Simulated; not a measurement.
# CdIn2: a trial structure relaxed, part 2 of 3

Where does CdIn2 go from the start given, AlB2 type (P6/mmm, No. 191)?

DFT r2SCAN, scalar-relativistic, plane waves, PAW.

**4. Full relaxation**

input.yaml reads:

```yaml
crystal:
  lattice:
    - [4.9127576418, 0.0, 0.0]
    - [-2.4563788209, 4.2545729205, 0.0]
    - [0.0, 0.0, 3.8770624007]
  atoms:
    - { symbol: Cd, position: [0.0, 0.0, 0.0] }
    - { symbol: In, position: [0.3333333333, 0.6666666667, 0.5] }
    - { symbol: In, position: [0.6666666667, 0.3333333333, 0.5] }
basis:
  ecutwfc: 500
kpoints:
  mp_grid: { grid: [12, 12, 12] }
hamiltonian:
  xc: r2scan
scf:
  occupations: { method: gaussian, width: 0.1 }
output:
  forces: true
  stress: true
  eigenvalues: true
relax:
  adjacent_minimum: "off"
  f_tol: 0.01
  max_steps: 80
  cell: { stress_tol: 0.05 }
```

Launch:

```sh
> dft run input.yaml --threads 1 --pin off --max-ram 2560MiB --backend cpu --events-out ev --progress --plain --runs-dir out
```

Standard output:

```text
Warning: RAYON_NUM_THREADS=1 ignored (pool sized by the plan → 1); use --threads N
Engine: dft, aarch64-unknown-linux-gnu
Pseudopotentials: kind: paw
Pseudopotential: Cd, paw, valence charge 20, recommended cutoff 500 eV (meta_gga), Cd.paw
Pseudopotential: In, paw, valence charge 13, recommended cutoff 500 eV (meta_gga), In.paw
Functional definition: r2SCAN
  parameter k0 = 0.174
  parameter k1 = 0.065
  parameter a1 = 4.9479
  exchange = r2scan_x(k0 = k0, k1 = k1, a1 = a1)
  correlation = r2scan_c
Crystal: 3 atoms, lattice volume = 81.037 Å³
Basis set: ecut = 500 eV, 2061 PW (Γ), exchange–correlation on 144×144×120 points (64 copies of the dense FFT grid, shifted against one another)
Bands: 28, of which v1, the nominal top of the filled ones, is band 23 counted from 1 (22 counted from 0)
Symmetry: 24 space group operations
Space group: P6/mmm (ITA 191), of the structure as read, at distance tolerance 4.3e-5 Å
k-points: 133 of 1728
Non-local potential: Cd, projectors of the file, l = 0: 3, l = 1: 2, l = 2: 2, l = 3: 1
Non-local potential: In, projectors of the file, l = 0: 2, l = 1: 2, l = 2: 2, l = 3: 2
PAW form: soft (Blöchl's): semilocal exchange-correlation on the pseudo side does not see the compensation charge
PAW frozen core: Cd, regenerated for the run's functional (the file was generated under x = pbe(κ = 0.804, μ = 0.2195149727645171), c = pbe(β = 0.06672455060314922))
PAW frozen core: In, regenerated for the run's functional (the file was generated under x = pbe(κ = 0.804, μ = 0.2195149727645171), c = pbe(β = 0.06672455060314922))
PAW one-centre angular grid: Cd, 590 points (default); XC on 160 Gauss nodes
PAW one-centre angular grid: In, 590 points (default); XC on 289 of its mesh's 2783 points in the sphere
Initial density: superposition of atomic densities (neutral atoms: chi_scale 0, normalization atom), corrected by the library's trained network
Initial wavefunctions: pseudopotential atomic-orbital guess
Functional: x = r2scan, c = r2scan; τ floored in thin density (d = 2e-4 eV/Å³)
SCF iter   1: F=—  HF=-19491.409640 eV  |F-HF|=—  |Δ(HF+E_count)|=         —  Δρ=7.12e-3  dr2=2.96e-2  dr2_τ=1.01e-2  ethr=1.77e-3  ⟨swp⟩=6.1  Hψ=15312  notcnv=0
preconditioner: auto → Kerker (q_TF=auto, 2.483 Å⁻¹)  [metal: Δε(μ)=0.044 eV  Ē_g=14.845 eV  σ=0.100 eV  W_gap=0.25  n_scr=20 (ndim 8)  ℏωp=25.4 eV  f_vac=0.000  D(μ)=1.10/eV (n_scr^D=6)]
SCF iter   2: F=—  HF=-19491.414552 eV  |F-HF|=—  |Δ(HF+E_count)|=   4.91e-3  Δρ=3.53e-3  dr2=8.35e-3  dr2_τ=4.45e-4  ethr=6.44e-5  ⟨swp⟩=2.9  Hψ=7194  notcnv=0  defer=84
SCF iter   3: F=—  HF=-19491.413690 eV  |F-HF|=—  |Δ(HF+E_count)|=   8.62e-4  Δρ=7.36e-4  dr2=9.13e-4  dr2_τ=1.14e-5  ethr=1.82e-5  ⟨swp⟩=2.0  Hψ=6155  notcnv=0  defer=84
SCF iter   4: F=—  HF=-19491.413780 eV  |F-HF|=—  |Δ(HF+E_count)|=   9.01e-5  Δρ=2.61e-4  dr2=1.07e-4  dr2_τ=1.07e-6  ethr=1.99e-6  ⟨swp⟩=2.0  Hψ=4198  notcnv=0  defer=84
SCF iter   5: F=—  HF=-19491.413807 eV  |F-HF|=—  |Δ(HF+E_count)|=   2.70e-5  Δρ=6.14e-5  dr2=4.17e-6  dr2_τ=9.65e-8  ethr=2.33e-7  ⟨swp⟩=2.2  Hψ=4489  notcnv=0  defer=84
SCF iter   6: F=—  HF=-19491.413809 eV  |F-HF|=—  |Δ(HF+E_count)|=   2.57e-6  Δρ=2.28e-5  dr2=9.25e-7  dr2_τ=1.33e-8  ethr=9.06e-9  ⟨swp⟩=2.1  Hψ=5863  notcnv=0  defer=84
SCF iter   7: F=—  HF=-19491.413810 eV  |F-HF|=—  |Δ(HF+E_count)|=   6.08e-7  Δρ=1.41e-5  dr2=1.91e-7  dr2_τ=5.66e-9  ethr=2.01e-9  ⟨swp⟩=2.0  Hψ=4830  notcnv=0  defer=84
SCF iter   8: F=-19491.413810 eV  HF=-19491.413810 eV  |F-HF|=8.05e-9  |Δ(HF+E_count)|=   1.13e-9  Δρ=3.89e-6  dr2=3.17e-8  dr2_τ=2.09e-10  ethr=2.17e-10  ⟨swp⟩=7.5  Hψ=14805  notcnv=0
SCF 1 converged in 8 iterations: F = -19491.413810 eV  dr2 = 3.17e-8
relax step   1: F+E_penalty+E_count = -19491.41380983 eV  Δ(F+E_penalty+E_count) = +0.000e0 eV  max|allowed force component| = 5.860e-17 eV/Å  Δτ_max = 0.0000 Å  P = +0.445 GPa  Ω = 81.037 Å³  (8 SCF iters, dr2 threshold 1.00e-7 eV, accepted)
Crystal: 3 atoms, lattice volume = 80.980 Å³
Basis set: ecut = 500 eV, 2047 PW (Γ), exchange–correlation on 144×144×120 points (64 copies of the dense FFT grid, shifted against one another)
Initial density: handed on by an earlier stage of this run
Initial wavefunctions: those handed on with the density
iter 1 solved again at ethr=8.80e-6 eV; its pass at ethr=3.10e-3 eV (dr2=4.05e-3 eV) is discarded
SCF iter   1: F=—  HF=-19491.348438 eV  |F-HF|=—  |Δ(HF+E_count)|=         —  Δρ=1.91e-3  dr2=4.38e-3  dr2_τ=6.52e-2  ethr=8.80e-6  ⟨swp⟩=2.1  Hψ=21895  notcnv=0
preconditioner: auto → Kerker (q_TF=auto, 2.483 Å⁻¹)  [metal: Δε(μ)=0.017 eV  Ē_g=14.693 eV  σ=0.100 eV  W_gap=0.09  n_scr=20 (ndim 8)  ℏωp=25.4 eV  f_vac=0.000  D(μ)=1.17/eV (n_scr^D=6)]
SCF iter   2: F=—  HF=-19491.457143 eV  |F-HF|=—  |Δ(HF+E_count)|=   1.09e-1  Δρ=7.61e-4  dr2=3.76e-4  dr2_τ=2.93e-5  ethr=8.80e-6  ⟨swp⟩=2.7  Hψ=7603  notcnv=0
SCF iter   3: F=—  HF=-19491.457448 eV  |F-HF|=—  |Δ(HF+E_count)|=   3.04e-4  Δρ=4.44e-4  dr2=1.82e-4  dr2_τ=6.42e-6  ethr=8.18e-7  ⟨swp⟩=2.0  Hψ=4276  notcnv=0
SCF iter   4: F=—  HF=-19491.457536 eV  |F-HF|=—  |Δ(HF+E_count)|=   8.87e-5  Δρ=1.07e-4  dr2=1.72e-5  dr2_τ=2.04e-7  ethr=3.96e-7  ⟨swp⟩=2.3  Hψ=5138  notcnv=0
SCF iter   5: F=—  HF=-19491.457541 eV  |F-HF|=—  |Δ(HF+E_count)|=   4.16e-6  Δρ=5.99e-5  dr2=5.13e-6  dr2_τ=7.16e-8  ethr=3.74e-8  ⟨swp⟩=2.6  Hψ=5859  notcnv=0
SCF iter   6: F=—  HF=-19491.457541 eV  |F-HF|=—  |Δ(HF+E_count)|=   4.60e-7  Δρ=3.17e-5  dr2=1.55e-6  dr2_τ=1.15e-8  ethr=1.11e-8  ⟨swp⟩=2.0  Hψ=4309  notcnv=0
SCF iter   7: F=—  HF=-19491.457541 eV  |F-HF|=—  |Δ(HF+E_count)|=   1.79e-7  Δρ=1.66e-5  dr2=3.35e-7  dr2_τ=3.06e-9  ethr=3.37e-9  ⟨swp⟩=2.0  Hψ=4234  notcnv=0
SCF iter   8: F=-19491.457541 eV  HF=-19491.457541 eV  |F-HF|=9.69e-9  |Δ(HF+E_count)|=   6.67e-8  Δρ=8.66e-6  dr2=1.01e-7  dr2_τ=7.00e-10  ethr=6.52e-10  ⟨swp⟩=4.1  Hψ=10951  notcnv=0
the search or the solves at the SCF's close seem to have found levels that the self-consistency loop had missed (the run counts 2). By its estimate they hold under 1e-12 electrons; where the run keeps them, the occupations were computed again with them
SCF 2 converged in 8 iterations: F = -19491.457541 eV  dr2 = 1.01e-7
relax step   2: F+E_penalty+E_count = -19491.45754122 eV  Δ(F+E_penalty+E_count) = -4.373e-2 eV  max|allowed force component| = 7.401e-17 eV/Å  Δτ_max = 0.0000 Å  P = -0.182 GPa  Ω = 80.980 Å³  energy of the carried Pulay correction = +2.157e-5 eV  (8 SCF iters, dr2 threshold 3.00e-7 eV, accepted)
Crystal: 3 atoms, lattice volume = 79.015 Å³
Basis set: ecut = 500 eV, 2035 PW (Γ), exchange–correlation on 144×144×120 points (64 copies of the dense FFT grid, shifted against one another)
iter 1 solved again at ethr=1.68e-5 eV; its pass at ethr=3.10e-3 eV (dr2=7.73e-3 eV) is discarded
SCF iter   1: F=—  HF=-19491.280730 eV  |F-HF|=—  |Δ(HF+E_count)|=         —  Δρ=2.54e-3  dr2=8.26e-3  dr2_τ=1.26e-1  ethr=1.68e-5  ⟨swp⟩=2.3  Hψ=21503  notcnv=0
preconditioner: auto → Kerker (q_TF=auto, 2.493 Å⁻¹)  [metal: Δε(μ)=0.033 eV  Ē_g=14.748 eV  σ=0.100 eV  W_gap=0.18  n_scr=26 (ndim 8)  ℏωp=25.8 eV  f_vac=0.000  D(μ)=1.07/eV (n_scr^D=6)]
SCF iter   2: F=—  HF=-19491.498511 eV  |F-HF|=—  |Δ(HF+E_count)|=   2.18e-1  Δρ=9.27e-4  dr2=7.53e-4  dr2_τ=4.76e-5  ethr=1.68e-5  ⟨swp⟩=2.3  Hψ=7516  notcnv=0
SCF iter   3: F=—  HF=-19491.499111 eV  |F-HF|=—  |Δ(HF+E_count)|=   6.00e-4  Δρ=5.53e-4  dr2=3.79e-4  dr2_τ=7.56e-6  ethr=1.64e-6  ⟨swp⟩=2.0  Hψ=4302  notcnv=0
SCF iter   4: F=—  HF=-19491.499316 eV  |F-HF|=—  |Δ(HF+E_count)|=   2.06e-4  Δρ=1.92e-4  dr2=4.55e-5  dr2_τ=5.26e-7  ethr=8.25e-7  ⟨swp⟩=2.6  Hψ=5886  notcnv=0
SCF iter   5: F=—  HF=-19491.499322 eV  |F-HF|=—  |Δ(HF+E_count)|=   6.06e-6  Δρ=1.03e-4  dr2=1.42e-5  dr2_τ=1.75e-7  ethr=9.88e-8  ⟨swp⟩=2.0  Hψ=4298  notcnv=0
SCF iter   6: F=—  HF=-19491.499326 eV  |F-HF|=—  |Δ(HF+E_count)|=   3.39e-6  Δρ=5.25e-5  dr2=3.32e-6  dr2_τ=4.79e-8  ethr=3.09e-8  ⟨swp⟩=2.0  Hψ=4338  notcnv=0
SCF iter   7: F=—  HF=-19491.499327 eV  |F-HF|=—  |Δ(HF+E_count)|=   1.01e-6  Δρ=2.04e-5  dr2=3.73e-7  dr2_τ=4.24e-9  ethr=7.22e-9  ⟨swp⟩=2.3  Hψ=4960  notcnv=0
SCF iter   8: F=-19491.499327 eV  HF=-19491.499327 eV  |F-HF|=2.76e-8  |Δ(HF+E_count)|=   1.98e-7  Δρ=9.67e-6  dr2=1.00e-7  dr2_τ=1.18e-9  ethr=6.52e-10  ⟨swp⟩=5.2  Hψ=13514  notcnv=0
SCF 3 converged in 8 iterations: F = -19491.499327 eV  dr2 = 1.00e-7
relax step   3: F+E_penalty+E_count = -19491.49932694 eV  Δ(F+E_penalty+E_count) = -4.179e-2 eV  max|allowed force component| = 2.467e-17 eV/Å  Δτ_max = 0.0000 Å  P = -0.055 GPa  Ω = 79.015 Å³  energy of the carried Pulay correction = +4.790e-4 eV  (8 SCF iters, dr2 threshold 3.00e-7 eV, accepted)
[... from here on, the SCF cycles and remarks between the steps are left out ...]
relax step   4: F+E_penalty+E_count = -19491.53809762 eV  Δ(F+E_penalty+E_count) = -3.877e-2 eV  max|allowed force component| = 1.638e-17 eV/Å  Δτ_max = 0.0000 Å  P = +0.328 GPa  Ω = 77.056 Å³  energy of the carried Pulay correction = +9.461e-4 eV  (8 SCF iters, dr2 threshold 3.00e-7 eV, accepted)
relax step   5: F+E_penalty+E_count = -19491.59041591 eV  Δ(F+E_penalty+E_count) = -5.232e-2 eV  max|allowed force component| = 2.621e-17 eV/Å  Δτ_max = 0.0000 Å  P = +0.803 GPa  Ω = 75.358 Å³  energy of the carried Pulay correction = +1.362e-3 eV  (8 SCF iters, dr2 threshold 3.00e-7 eV, accepted)
relax step   6: F+E_penalty+E_count = -19491.59506572 eV  Δ(F+E_penalty+E_count) = -4.650e-3 eV  max|allowed force component| = 6.785e-17 eV/Å  Δτ_max = 0.0000 Å  P = +1.073 GPa  Ω = 75.082 Å³  energy of the carried Pulay correction = +1.441e-3 eV  (9 SCF iters, dr2 threshold 3.00e-7 eV, accepted)
relax step   7: F+E_penalty+E_count = -19491.60741370 eV  Δ(F+E_penalty+E_count) = -1.235e-2 eV  max|allowed force component| = 2.891e-17 eV/Å  Δτ_max = 0.0000 Å  P = -0.482 GPa  Ω = 77.589 Å³  energy of the carried Pulay correction = +8.397e-4 eV  (8 SCF iters, dr2 threshold 3.00e-7 eV, accepted)
relax step   8: F+E_penalty+E_count = -19491.60927969 eV  Δ(F+E_penalty+E_count) = -1.866e-3 eV  max|allowed force component| = 2.583e-17 eV/Å  Δτ_max = 0.0000 Å  P = +0.084 GPa  Ω = 76.552 Å³  energy of the carried Pulay correction = +1.085e-3 eV  (5 SCF iters, dr2 threshold 3.00e-7 eV, accepted)
relax step   9: F+E_penalty+E_count = -19491.60938087 eV  Δ(F+E_penalty+E_count) = -1.012e-4 eV  max|allowed force component| = 3.277e-17 eV/Å  Δτ_max = 0.0000 Å  P = +0.007 GPa  Ω = 76.678 Å³  energy of the carried Pulay correction = +1.055e-3 eV  (5 SCF iters, dr2 threshold 1.02e-7 eV, accepted)
relax step  10: F+E_penalty+E_count = -19491.61192706 eV  Δ(F+E_penalty+E_count) = -2.546e-3 eV  max|allowed force component| = 3.084e-17 eV/Å  Δτ_max = 0.0000 Å  P = +0.026 GPa  Ω = 76.678 Å³  stress off target by 5.04e-2 GPa  SCF on the basis re-selected at this cell (its energy is not comparable with the rows above)  (7 SCF iters)
relax step  11: F+E_penalty+E_count = -19491.61193009 eV  Δ(F+E_penalty+E_count) = -3.023e-6 eV  max|allowed force component| = 1.658e-17 eV/Å  Δτ_max = 0.0000 Å  P = -0.010 GPa  Ω = 76.751 Å³  energy of the carried Pulay correction = -1.719e-5 eV  (6 SCF iters, dr2 threshold 6.36e-9 eV, accepted)
iter 1 solved again at ethr=1.69e-8 eV; its pass at ethr=3.10e-3 eV (dr2=7.78e-6 eV) is discarded
SCF iter   1: F=—  HF=-19491.611924 eV  |F-HF|=—  |Δ(HF+E_count)|=         —  Δρ=2.81e-6  dr2=2.99e-9  dr2_τ=6.39e-9  ethr=1.69e-8  ⟨swp⟩=3.9  Hψ=25818  notcnv=0
preconditioner: auto → Kerker (q_TF=auto, 2.505 Å⁻¹)  [metal: Δε(μ)=0.021 eV  Ē_g=14.887 eV  σ=0.100 eV  W_gap=0.12  n_scr=26 (ndim 8)  ℏωp=26.1 eV  f_vac=0.000  D(μ)=1.13/eV (n_scr^D=6)]
SCF iter   2: F=—  HF=-19491.611947 eV  |F-HF|=—  |Δ(HF+E_count)|=   2.32e-5  Δρ=1.65e-6  dr2=1.48e-9  dr2_τ=1.62e-10  ethr=6.50e-12  ⟨swp⟩=2.8  Hψ=7131  notcnv=0
SCF iter   3: F=—  HF=-19491.611947 eV  |F-HF|=—  |Δ(HF+E_count)|=  6.84e-10  Δρ=3.40e-7  dr2=9.85e-11  dr2_τ=7.85e-12  ethr=3.21e-12  ⟨swp⟩=2.0  Hψ=4678  notcnv=0
SCF iter   4: F=-19491.611947 eV  HF=-19491.611947 eV  |F-HF|=2.18e-11  |Δ(HF+E_count)|=  8.37e-11  Δρ=1.26e-7  dr2=8.16e-12  dr2_τ=6.86e-13  ethr=1.00e-12  ⟨swp⟩=6.9  Hψ=18596  notcnv=0
SCF 12 converged in 4 iterations: F = -19491.611947 eV  dr2 = 8.16e-12
relax step  12: F+E_penalty+E_count = -19491.61194724 eV  Δ(F+E_penalty+E_count) = -1.716e-5 eV  max|allowed force component| = 2.352e-17 eV/Å  Δτ_max = 0.0000 Å  P = -0.010 GPa  Ω = 76.751 Å³  stress off target by 1.26e-2 GPa  SCF on the basis re-selected at this cell (its energy is not comparable with the rows above)  (4 SCF iters)
basis re-selected at this cell: Δ(F+E_penalty+E_count) = -1.716e-5 eV, ΔP = +0.000 GPa vs the last step (what re-selecting the basis moved, of the pressure what is left beyond the Pulay correction that the steps carried, after the strain that the cell walked since its last selection, with what the two solves' SCF thresholds leave and, on support functions, any second-order correction that the steps lacked; it is no measure of the basis error at this ecutwfc). This SCF's stress stands 1.26e-2 GPa from its target on what of the cell is left free (relax.cell.stress_tol is 5.00e-2 GPa) and its largest allowed force component is 2.35e-17 eV/Å (relax.f_tol is 1.00e-2 eV/Å): within both
SCF converged after 4 iterations
Free energy (F): -19491.611947 eV
Harris-Foulkes:  -19491.611947 eV  (|F-HF|=2.18e-11)
Internal energy: -19491.606301 eV  (E = F + TS)
E sigma→0 (E₀):  -19491.609124 eV
Entropy (-TS):   -0.005647 eV (-1.882 meV/atom)
Fermi energy:    10.920620 eV
--- Per-component energies (eV) ---
  E_band       = -530.982251
  E_kinetic    = 988.382830
  E_local      = -5577.633434  (includes V_loc(G=0)·N_el)
  E_nonlocal   = 766.152850
  E_hartree    = 2448.666298
  E_xc         = -571.433454
  E_vxc        = -461.625246  (∫ρ·V_xc dr)
  E_paw        = -12468.242049  (= ΣΔE_a)
  E_vpaw       = -1176.498477  (= ΣTr[D̂ρ^β])
  E_aug_tail   = 0.000021  (compensation charges beyond the density's cutoff)
  E_vtau       = 32.906500  (kinetic-family band-sum trace: ∫τ·v_τ [+ j·A + Jᵃ·Aᵃ] dr)
  E_ewald      = -5078.865683
  E_core_change = 1.366321  (= ΣΔE_core)
  E_smearing   = -0.005647  (= −TS)
  E_closure    = 0.000000  (closes the sum)
  Σ components = -19491.611947   (vs F -19491.611947, Δ=0.00e0)
--- Forces (eV/Å), atoms counted from 1 ---
  atom   1  Cd    -0.00000000     0.00000000     0.00000000
  atom   2  In     0.00000000     0.00000000     0.00000000
  atom   3  In    -0.00000000    -0.00000000     0.00000000
  max |Σ_I F_I| component: 4.63e-18 eV/Å
--- Stress (GPa, compression-positive) ---
       -0.012608       0.000000       0.000000
        0.000000      -0.012608       0.000000
        0.000000       0.000000      -0.003302
  P = ⅓ Tr σ = -0.0095 GPa (-0.095 kbar)
--- Band table (eV; the first three rows and the last of 133) ---
  k-point 0: bands = ["-94.8698", "-55.0137", "-55.0137", "-54.9916", "-4.6751", "-4.4783", "-4.3567", "-4.3567", "-4.2142", "-4.2142", "-4.1723", "-4.1723", "-4.0518", "-4.0518", "1.2527", "1.3026", "1.6774", "1.6774", "2.0116", "2.0116", "7.9164", "9.6534", "9.8756", "9.8756", "10.6054", "10.6054", "18.0682", "21.7839"]
  k-point 1: bands = ["-94.8698", "-55.0136", "-55.0136", "-54.9932", "-4.6398", "-4.4367", "-4.3549", "-4.3549", "-4.2125", "-4.2125", "-4.1915", "-4.1915", "-4.0660", "-4.0660", "1.3090", "1.4303", "1.6871", "1.6871", "1.9772", "1.9772", "8.0217", "9.7430", "9.9910", "9.9910", "10.7562", "10.7562", "16.6286", "22.8096"]
  k-point 2: bands = ["-94.8695", "-55.0132", "-55.0132", "-54.9977", "-4.5438", "-4.3503", "-4.3503", "-4.3220", "-4.2428", "-4.2428", "-4.2081", "-4.2081", "-4.1041", "-4.1041", "1.4621", "1.7134", "1.7134", "1.8179", "1.8857", "1.8857", "8.3435", "10.0159", "10.3287", "10.3287", "11.1986", "11.1986", "14.3298", "20.4838"]
  k-point 132: bands = ["-94.8686", "-55.0159", "-55.0119", "-55.0119", "-4.4867", "-4.4860", "-4.3614", "-4.3614", "-4.3120", "-4.3120", "-4.2339", "-3.9935", "-3.9260", "-3.9260", "1.4754", "1.4754", "1.7972", "1.7972", "2.1930", "7.7728", "7.7728", "8.9094", "9.0256", "9.0256", "10.4856", "15.4165", "16.5131", "16.5131"]
--- Relaxed structure (10 steps of the walk, 10 accepted, 2 SCFs on fresh bases) ---
  F+E_penalty+E_count = -19491.61194724 eV   max|allowed force component| = 2.352e-17 eV/Å   (the final SCF, on the basis selected at the relaxed cell)
  cell:  # Å, volume = 76.7509 Å³
    - [5.3622268964816735, -5.101696004374745e-33, 0.0]
    - [-2.6811134482408367, 4.6438247132093196, 0.0]
    - [0.0, 0.0, 3.0822120788423075]
  atoms:
    - { symbol: Cd, position: [-3.623963680106259e-34, 2.1690577384301977e-35, 0.0] }
    - { symbol: In, position: [0.3333333333333333, 0.6666666666666666, 0.5] }
    - { symbol: In, position: [0.6666666666666667, 0.3333333333333333, 0.5] }
```

It took 8.8 min on 1 thread of Arm Neoverse V1, shared host; peak memory 0.74 GiB.

Relaxation path:

| step | E - E(step 1) (eV/cell) | largest force component (eV/Å) | pressure (GPa) | volume (Å³) |
| --- | --- | --- | --- | --- |
| 1 | 0.0000 | 0.0000 | 0.45 | 81.04 |
| 2 | -0.0437 | 0.0000 | -0.18 | 80.98 |
| 3 | -0.0855 | 0.0000 | -0.06 | 79.02 |
| 4 | -0.1243 | 0.0000 | 0.33 | 77.06 |
| 5 | -0.1766 | 0.0000 | 0.80 | 75.36 |
| 6 | -0.1813 | 0.0000 | 1.07 | 75.08 |
| 7 | -0.1936 | 0.0000 | -0.48 | 77.59 |
| 8 | -0.1955 | 0.0000 | 0.08 | 76.55 |
| 9 | -0.1956 | 0.0000 | 0.01 | 76.68 |
| 10 | -0.1981 | 0.0000 | 0.03 | 76.68 |
| 11 | -0.1981 | 0.0000 | -0.01 | 76.75 |
| 12 | -0.1981 | 0.0000 | -0.01 | 76.75 |

Step 1 is the start. Steps 10, 12 each repeat the geometry before them on a plane-wave basis chosen anew, so the energy can jump there without any move.

|  | before | after | change |
| --- | --- | --- | --- |
| a (Å) | 4.913 | 5.362 | +9.1 % |
| b (Å) | 4.913 | 5.362 | +9.1 % |
| c (Å) | 3.877 | 3.082 | -20.5 % |
| volume (Å³/atom) | 27.01 | 25.58 | -5.3 % |
| shortest distance (Å) | 2.836 | 3.082 | +8.7 % |
| space group (0.01 Å) | P6/mmm | P6/mmm | same |

The run keeps the 24 symmetry operations of the start, so it could not have lowered the symmetry.

**5. Second relaxation, mesh chosen anew**

Edit input.yaml of step 4 so:

```diff
@@ -2,5 +2,5 @@
   lattice:
-    - [4.9127576418, 0.0, 0.0]
-    - [-2.4563788209, 4.2545729205, 0.0]
-    - [0.0, 0.0, 3.8770624007]
+    - [5.3622268965, 0.0, 0.0]
+    - [-2.6811134482, 4.6438247132, 0.0]
+    - [0.0, 0.0, 3.0822120788]
   atoms:
@@ -12,3 +12,3 @@
 kpoints:
-  mp_grid: { grid: [12, 12, 12] }
+  mp_grid: { grid: [12, 12, 16] }
 hamiltonian:
```

Launch:

```sh
> dft run input.yaml --threads 1 --pin off --max-ram 2560MiB --backend cpu --events-out ev --progress --plain --runs-dir out
```

Standard output, cut to the lines that bear on the results:

```text
Warning: RAYON_NUM_THREADS=1 ignored (pool sized by the plan → 1); use --threads N
[...]
Pseudopotentials: kind: paw
Pseudopotential: Cd, paw, valence charge 20, recommended cutoff 500 eV (meta_gga), Cd.paw
Pseudopotential: In, paw, valence charge 13, recommended cutoff 500 eV (meta_gga), In.paw
Functional definition: r2SCAN
[...]
Crystal: 3 atoms, lattice volume = 76.751 Å³
[...]
  cell:  # Å, volume = 76.7293 Å³
    - [5.38100116152447, -2.8968533586415262e-11, 1.9959220678795612e-30]
    - [-2.690500580737147, 4.6600837036882465, -3.217036597899394e-19]
    - [-2.3280407552890086e-33, -2.1352203565618239e-19, 3.059881203922628]
  atoms:
    - { symbol: Cd, position: [8.169483535013582e-35, -7.804974095773923e-35, 1.1591269220898192e-69] }
    - { symbol: In, position: [0.33333333333333337, 0.6666666666666665, 0.5] }
    - { symbol: In, position: [0.6666666666666666, 0.3333333333333333, 0.5] }
```

Run time: 3.4 min. Hardware: 1 thread of Arm Neoverse V1, shared host; peak memory 0.79 GiB.

Relaxation path:

| step | energy from step 1 (eV/cell) | largest force component (eV/Å) | pressure (GPa) | volume (Å³) |
| --- | --- | --- | --- | --- |
| 1 | 0.0000 | 0.0000 | -0.05 | 76.75 |
| 2 | -0.0006 | 0.0000 | 0.01 | 76.66 |
| 3 | -0.0008 | 0.0000 | -0.02 | 76.73 |
| 4 | -0.0008 | 0.0000 | -0.02 | 76.73 |

Step 1 is the start. Step 4 repeats the geometry before it on a plane-wave basis chosen anew for that cell, so its energy need not be comparable with the rows above.

|  | before | after | change |
| --- | --- | --- | --- |
| a (Å) | 5.362 | 5.381 | +0.4 % |
| b (Å) | 5.362 | 5.381 | +0.4 % |
| c (Å) | 3.082 | 3.060 | -0.7 % |
| volume (Å³/atom) | 25.58 | 25.58 | 0.0 % |
| shortest distance (Å) | 3.082 | 3.060 | -0.7 % |
| space group (0.01 Å) | P6/mmm | P6/mmm | same |

Forces and stress were held to the start's 24 operations: a distortion of lower symmetry was not tested.

(Continued in part 3 of 3.)
